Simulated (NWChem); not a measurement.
# One shape, several levels: CHAlClNO (SMILES O=C=[N][AlH][Cl])

We compute a comparison of 4 runs (HF/STO-3G, HF/3-21G, B3LYP/6-31G*) of CHAlClNO. 

The calculation is run with NWChem 7.3.0.

## (1) The molecule

CHAlClNO: 6 atoms, total charge 0, spin state singlet. SMILES: `O=C=[N][AlH][Cl]`. Geometry: relaxed at PBE0-D4/def2-TZVP. This is one conformer, not always the lowest.

Bond lengths: O1–C2 1.164 Å, C2–N3 1.197 Å, N3–Al4 1.756 Å, Al4–Cl5 2.083 Å, Al4–H6 1.562 Å. Angles: O1–C2–N3 179.3°, C2–N3–Al4 173.9°, N3–Al4–Cl5 117.9°, N3–Al4–H6 120.9°, Cl5–Al4–H6 121.2°.

## (2) Energy and gradient at HF/STO-3G (run 1)

chalclno.nw

```
start chalclno
title "CHAlClNO gradient"
memory 2200 mb
charge 0
geometry units angstroms noautosym nocenter noautoz
  O    -0.593600   -1.778800   -2.271400
  C    -0.424200   -1.086600   -1.351600
  N    -0.264000   -0.376900   -0.401600
  Al    0.146900    0.686500    0.934400
  Cl    2.090200    1.431800    1.025300
  H    -0.913300    1.060100    2.018700
end
basis spherical bse
  O library STO-3G
  C library STO-3G
  N library STO-3G
  Al library STO-3G
  Cl library STO-3G
  H library STO-3G
end
scf
  thresh 1e-08
  maxiter 80
end
task scf gradient
```

Started as:

```
$ nwchem chalclno.nw > chalclno.out
```

Log:

```text
[...]
  functions       =    34
[...]
  wavefunction    = RHF
[...]
         Total SCF energy =   -859.279652582810
      One-electron energy =  -1629.082205506269
      Two-electron energy =    550.543306339517
 Nuclear repulsion energy =    219.259246583942
        Time for solution =      2.9s
[...]
                         RHF ENERGY GRADIENTS
    atom               coordinates                        gradient
                 x          y          z           x          y          z
   1 O      -1.121741  -3.361445  -4.292324    0.011571   0.043654   0.057558
   2 C      -0.801622  -2.053376  -2.554154   -0.012713  -0.043652  -0.056976
   3 N      -0.498888  -0.712238  -0.758914   -0.009002  -0.020514  -0.025223
   4 Al      0.277601   1.297297   1.765760    0.033870   0.006893  -0.007257
   5 Cl      3.949905   2.705710   1.937536    0.007383   0.003620   0.001488
   6 H      -1.725887   2.003299   3.814790   -0.031110   0.009999   0.030411
[...]
```

Run time: 5.1 s. Hardware: 1 thread of Intel Xeon Platinum 8259CL at 2.50GHz (Skylake/Cascade Lake), shared host; peak memory 0.099 GiB.

## (3) Energy and gradient at HF/3-21G (run 2)

mymol.nw

```
start mymol
title "CHAlClNO"
memory stack 880 mb heap 220 mb global 1100 mb
charge 0
geometry units angstroms noautosym nocenter noautoz
  O       -0.593600      -1.778800      -2.271400
  C       -0.424200      -1.086600      -1.351600
  N       -0.264000      -0.376900      -0.401600
  Al       0.146900       0.686500       0.934400
  Cl       2.090200       1.431800       1.025300
  H       -0.913300       1.060100       2.018700
end
basis spherical bse
  O library 3-21G
  C library 3-21G
  N library 3-21G
  Al library 3-21G
  Cl library 3-21G
  H library 3-21G
end
scf
  thresh 1e-08
  maxiter 80
  noprint "final vectors analysis"
end
task scf gradient
```

Started as:

```
$ nwchem mymol.nw > mymol.out
```

Log:

```text
[...]
  functions       =    55
[...]
  wavefunction    = RHF
[...]
         Total SCF energy =   -864.847795455409
      One-electron energy =  -1631.582742556629
      Two-electron energy =    547.475700517278
 Nuclear repulsion energy =    219.259246583942
        Time for solution =      3.4s
[...]
                         RHF ENERGY GRADIENTS
    atom               coordinates                        gradient
                 x          y          z           x          y          z
   1 O      -1.121741  -3.361445  -4.292324    0.000909   0.003411   0.004499
   2 C      -0.801622  -2.053376  -2.554154   -0.002428  -0.017264  -0.023871
   3 N      -0.498888  -0.712238  -0.758914   -0.001145   0.012292   0.018461
   4 Al      0.277601   1.297297   1.765760    0.036651   0.016771   0.005669
   5 Cl      3.949905   2.705710   1.937536   -0.035023  -0.013599  -0.001883
   6 H      -1.725887   2.003299   3.814790    0.001036  -0.001611  -0.002875
[...]
```

Run time: 6.3 s. Hardware: 1 thread of Intel Xeon Platinum 8259CL at 2.50GHz (Skylake/Cascade Lake), shared host; peak memory 0.099 GiB.

Run 3 isn't shown in full; the table further down has it.

## (4) Energy and gradient at B3LYP/6-31G(d) (Cartesian functions) (run 4)

chalclno.nw

```
start chalclno
title "CHAlClNO gradient"
memory stack 880 mb heap 220 mb global 1100 mb

geometry noautosym nocenter noautoz
O     -0.593600    -1.778800    -2.271400
C     -0.424200    -1.086600    -1.351600
N     -0.264000    -0.376900    -0.401600
Al     0.146900     0.686500     0.934400
Cl     2.090200     1.431800     1.025300
H     -0.913300     1.060100     2.018700
end

basis cartesian
* library 6-31G*
end

dft
xc b3lyp
grid xfine
convergence energy 1e-08
maxiter 100
mulliken
end

task dft gradient
```

Started as:

```
$ nwchem chalclno.nw > chalclno.out
```

Log:

```text
[...]
          Wavefunction type:  closed shell.
          No. of atoms     :     6
          No. of electrons :    52
[...]
          Charge           :     0
          Spin multiplicity:     1
[...]
          AO basis - number of functions:    85
[...]
              XC Information
              --------------
                         B3LYP Method XC Potential
                     Hartree-Fock (Exact) Exchange  0.200
                        Slater Exchange Functional  0.800 local
                    Becke 1988 Exchange Functional  0.720 non-local
              Lee-Yang-Parr Correlation Functional  0.810
                  VWN I RPA Correlation Functional  0.190 local
[...]
 d= 0,ls=0.0,diis     1   -871.3210168529 -1.09D+03  1.64D-02  1.14D+00     4.3
[...]
 d= 0,ls=0.0,diis    11   -871.4341768253 -1.97D-09  2.90D-07  9.97D-10    35.8
         Total DFT energy =     -871.434176825298
      One electron energy =    -1637.911155793215
           Coulomb energy =      615.499679613705
    Exchange-Corr. energy =      -68.281947229730
 Nuclear repulsion energy =      219.259246583942
[...]
      Total Density - Mulliken Population Analysis
     ---------------------------------------------
    Atom       Charge   Shell Charges
 -----------   ------   -------------------------------------------------------
    1 O    8     8.38   1.99  0.92  2.88  0.99  1.60  0.01
    2 C    6     5.40   1.99  0.74  1.97  0.18  0.47  0.05
    3 N    7     7.46   1.99  0.77  2.53  0.83  1.34  0.00
    4 Al  13    12.45   2.00  1.99  5.96  0.91  1.20  0.08  0.12  0.17
    5 Cl  17    17.24   2.00  1.99  5.97  1.45  3.65  0.54  1.68 -0.03
    6 H    1     1.06   0.49  0.57
[...]
  wavefunction    = closed shell
                         DFT ENERGY GRADIENTS
    atom               coordinates                        gradient
                 x          y          z           x          y          z
   1 O      -1.121741  -3.361445  -4.292324    0.003889   0.015363   0.020352
   2 C      -0.801622  -2.053376  -2.554154   -0.000908  -0.003158  -0.004134
   3 N      -0.498888  -0.712238  -0.758914   -0.001338  -0.007666  -0.010461
   4 Al      0.277601   1.297297   1.765760    0.004224  -0.001566  -0.004425
   5 Cl      3.949905   2.705710   1.937536   -0.006297  -0.002602  -0.000569
   6 H      -1.725887   2.003299   3.814790    0.000431  -0.000371  -0.000763
[...]
```

Run time: 51 s. Hardware: 1 thread of Intel Xeon Platinum 8259CL at 2.50GHz (Skylake/Cascade Lake), shared host; peak memory 0.13 GiB.

## (5) Overview of the runs

| run | level | iteration cap | module | energy (Eh) | dipole moment (D) | largest force (eV/Å) | wall time |
| --- | --- | --- | --- | --- | --- | --- | --- |
| 1 | HF/STO-3G | 80 | scf | -859.279653 | 2.74 | 3.762 | 5.1 s |
| 2 | HF/3-21G | 80 | scf | -864.847795 | 2.28 | 2.093 | 6.3 s |
| 3 | B3LYP/6-31G* (spherical functions) | 100 | dft | -871.426196 | – | 1.374 | 49 s |
| 4 | B3LYP/6-31G* (Cartesian functions) | 100 | dft | -871.434177 | 1.53 | 1.326 | 51 s |

## (6) Results

| quantity | value |
| --- | --- |
| run 4: total energy | -871.43418 Eh |
| run 4: dipole moment | 1.53 D |
| run 4: HOMO energy | -8.44 eV |
| run 4: LUMO energy | -1.69 eV |
| run 4: HOMO–LUMO gap | 6.75 eV |
| run 4: largest force on an atom | 1.326 eV/Å |

In words: Over runs 1, 2, 4 the dipole moment (its size) runs from 1.53 D (B3LYP/6-31G*) to 2.74 D (HF/STO-3G). The two ends differ in method and basis. In run 1 the basis is minimal, so the values are rough. All runs together took 1.9 min, the longest 51 s.
